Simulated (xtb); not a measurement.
**GFN2-xTB run of MoH2O4 (molybdic acid)**

Aim: the vertical ionisation energy of MoH2O4 (molybdic acid) at GFN2-xTB, from 2 runs. 

The results are computed with xtb 6.7.1 later snapshot.

## 1. The structure to begin with

MoH2O4 has 7 atoms, charge 0, and is taken as a singlet. SMILES: `[O]=[Mo](=[O])([OH])[OH]`. Geometry: a GFN2-xTB relaxation, a rough one for these elements and not checked as a minimum. This is one conformer, not always the lowest.

Bond lengths: O1–Mo2 1.643 Å, Mo2–O3 1.643 Å, Mo2–O4 1.761 Å, Mo2–O5 1.761 Å, O4–H6 0.963 Å, O5–H7 0.963 Å. Angles: O1–Mo2–O3 110.0°, O1–Mo2–O4 108.9°, O1–Mo2–O5 108.8°, O3–Mo2–O4 108.8°, O3–Mo2–O5 108.9°, O4–Mo2–O5 111.5°, Mo2–O4–H6 167.7°, Mo2–O5–H7 167.8°.

## 2. Energy and one-electron properties at GFN2-xTB

Input file xcontrol:

```
$chrg 0
$spin 0
$cube
   step=0.5
$write
   density=true
$end
```

Input file start.xyz:

```xyz
7

O     -0.17892000    -1.88935000    -0.11703000
Mo     0.10294000    -0.30882000     0.23316000
O      0.86797000    -0.18303000     1.68201000
O     -1.43920000     0.53683000     0.32931000
O      1.13631000     0.37571000    -1.01822000
H     -2.32115000     0.86420000     0.53356000
H      1.83205000     0.60447000    -1.64280000
```

Launch:

```console
$ xtb start.xyz --sp --input xcontrol --gfn2 > run.log
```

Standard output:

```text
* xtb version 6.7.1
[...]
          :  # basis functions                  28          :
[...]
          :  # electrons                        32          :
[...]
          :  Hamiltonian                  GFN2-xTB          :
[...]
          :  net charge                          0          :
          :  unpaired electrons                  0          :
[...]
   *** convergence criteria satisfied after 14 iterations ***
[...]
         ::                     SUMMARY                     ::
         :::::::::::::::::::::::::::::::::::::::::::::::::::::
         :: total energy             -19.422279305734 Eh    ::
         :: gradient norm              0.000256236414 Eh/a0 ::
         :: HOMO-LUMO gap              4.850998671323 eV    ::
         ::.................................................::
         :: SCC energy               -19.523782848767 Eh    ::
         :: -> isotropic ES            0.170535447432 Eh    ::
         :: -> anisotropic ES          0.007935501644 Eh    ::
         :: -> anisotropic XC          0.002567798729 Eh    ::
         :: -> dispersion             -0.004217420547 Eh    ::
         :: repulsion energy           0.101503543032 Eh    ::
         :: add. restraining           0.000000000000 Eh    ::
         :: total charge              -0.000000000000 e     ::
         :::::::::::::::::::::::::::::::::::::::::::::::::::::
[...]
        16        2.0000           -0.4220826             -11.4855 (HOMO)
        17                         -0.2438117              -6.6345 (LUMO)
[...]
     #   Z          covCN         q      C6AA      α(0)
     1   8          0.804    -0.503    23.874     6.550
     2  42          3.217     1.190   331.760    43.823
     3   8          0.804    -0.503    23.874     6.550
     4   8          1.609    -0.460    22.076     6.341
     5   8          1.609    -0.460    22.076     6.341
     6   1          0.806     0.368     0.548     1.163
     7   1          0.806     0.368     0.548     1.163
[...]
     #   Z sym  total        # sym  WBO       # sym  WBO       # sym  WBO
 ---------------------------------------------------------------------------
     1   8      2.344 --     2      2.072     3      0.111
     2  42      6.825 --     1      2.072     3      2.072     4      1.297
                             5      1.297
     3   8      2.344 --     2      2.072     1      0.111
     4   8      2.331 --     2      1.297     6      0.814
     5   8      2.331 --     2      1.297     7      0.814
     6   1      0.865 --     4      0.814
     7   1      0.865 --     5      0.814
 ---------------------------------------------------------------------------
[...]
molecular dipole:
                 x           y           z       tot (Debye)
 q only:       -0.500       1.502      -1.135
   full:       -0.705       2.119      -1.600       6.982
molecular quadrupole (traceless):
[...]
          | TOTAL ENERGY              -19.422279305734 Eh   |
          | GRADIENT NORM               0.000256236414 Eh/α |
          | HOMO-LUMO GAP               4.850998671323 eV   |
           -------------------------------------------------
[...]
```

Standard error:

```text
normal termination of xtb
```

Wall time 0.19 s (1 thread of Arm Neoverse V2, shared host).

Atomic charges (e):

| atom | Mulliken |
| --- | --- |
| O1 | -0.503 |
| Mo2 | +1.190 |
| O3 | -0.503 |
| O4 | -0.460 |
| O5 | -0.460 |
| H6 | +0.368 |
| H7 | +0.368 |

## 3. The doublet cation at the same level

Input file xcontrol:

```
$cube
   step=0.4
$write
   density=true
   spin density=true
$end
```

Edit start.xyz of step 2 so:

```diff
@@ -1,3 +1,3 @@
 7
-
+H2MoO4
 O     -0.17892000    -1.88935000    -0.11703000
```

Launch:

```console
$ xtb start.xyz --chrg 1 -u 1 -I xcontrol --gfn 2 > run.log 2> xtb.err
```

Standard output:

```text
* xtb version 6.7.1
[...]
          :  # basis functions                  28          :
[...]
          :  # electrons                        31          :
[...]
          :  Hamiltonian                  GFN2-xTB          :
[...]
          :  net charge                          1          :
          :  unpaired electrons                  1          :
[...]
   *** convergence criteria satisfied after 15 iterations ***
[...]
         ::                     SUMMARY                     ::
         :::::::::::::::::::::::::::::::::::::::::::::::::::::
         :: total energy             -18.858516068616 Eh    ::
         :: gradient norm              0.068135600432 Eh/a0 ::
         :: HOMO-LUMO gap              5.881342756078 eV    ::
         ::.................................................::
         :: SCC energy               -18.960019611649 Eh    ::
         :: -> isotropic ES            0.221794965072 Eh    ::
         :: -> anisotropic ES         -0.000291459848 Eh    ::
         :: -> anisotropic XC         -0.000700708598 Eh    ::
         :: -> dispersion             -0.003685701326 Eh    ::
         :: repulsion energy           0.101503543032 Eh    ::
         :: add. restraining           0.000000000000 Eh    ::
         :: total charge               1.000000000000 e     ::
         :::::::::::::::::::::::::::::::::::::::::::::::::::::
[...]
        16        1.0026           -0.7028487             -19.1255 (HOMO)
        17                         -0.4867133             -13.2441 (LUMO)
[...]
     #   Z          covCN         q      C6AA      α(0)
     1   8          0.804    -0.230    18.589     5.779
     2  42          3.217     1.295   326.093    43.447
     3   8          0.804    -0.230    18.588     5.779
     4   8          1.609    -0.358    20.070     6.046
     5   8          1.609    -0.358    20.070     6.046
     6   1          0.806     0.440     0.417     1.014
     7   1          0.806     0.440     0.417     1.014
[...]
     #   Z sym  total        # sym  WBO       # sym  WBO       # sym  WBO
 ---------------------------------------------------------------------------
     1   8      2.330 --     2      1.865     3      0.260     4      0.100
                             5      0.100
     2  42      6.773 --     1      1.865     3      1.865     5      1.480
                             4      1.480
     3   8      2.330 --     2      1.865     1      0.260     5      0.100
                             4      0.100
     4   8      2.523 --     2      1.480     6      0.758     1      0.100
                             3      0.100
     5   8      2.523 --     2      1.480     7      0.758     3      0.100
                             1      0.100
     6   1      0.806 --     4      0.758
     7   1      0.806 --     5      0.758
 ---------------------------------------------------------------------------
[...]
molecular dipole:
                 x           y           z       tot (Debye)
 q only:       -0.250       0.752      -0.568
   full:       -0.342       1.029      -0.777       3.391
molecular quadrupole (traceless):
[...]
          | TOTAL ENERGY              -18.858516068616 Eh   |
          | GRADIENT NORM               0.068135600432 Eh/α |
          | HOMO-LUMO GAP               5.881342756078 eV   |
           -------------------------------------------------
[...]
```

Standard error:

```text
normal termination of xtb
```

It took 0.39 s on 1 thread of Arm Neoverse V2, shared host.

Atomic charges (e):

| atom | Mulliken |
| --- | --- |
| O1 | -0.230 |
| Mo2 | +1.295 |
| O3 | -0.230 |
| O4 | -0.358 |
| O5 | -0.358 |
| H6 | +0.440 |
| H7 | +0.440 |

## 4. Summary of results

At GFN2-xTB:

| quantity | value |
| --- | --- |
| singlet MoH2O4: total energy | -19.42228 Eh |
| singlet MoH2O4: dipole moment | 6.98 D |
| singlet MoH2O4: HOMO energy | -11.49 eV |
| singlet MoH2O4: LUMO energy | -6.63 eV |
| singlet MoH2O4: HOMO–LUMO gap | 4.85 eV |
| singlet MoH2O4: dispersion energy | -11.07 kJ/mol |
| singlet MoH2O4: mean polarisability (D4 model) | 71.9 bohr³ |
| doublet cation: total energy | -18.85852 Eh |
| doublet cation: HOMO energy (partly filled) | -19.13 eV |
| doublet cation: LUMO energy | -13.24 eV |
| doublet cation: dispersion energy | -9.68 kJ/mol |
| doublet cation: mean polarisability (D4 model) | 69.1 bohr³ |
| vertical ionisation energy (to the doublet cation) | 15.341 eV |

In words: The vertical ionisation energy comes to 15.34 eV (1480 kJ/mol). xTB total energies overstate such differences by several eV unless an empirical shift is taken off; none is applied here. Mulliken charges (doublet cation) run from -0.36 on O5 to +1.30 on Mo2.
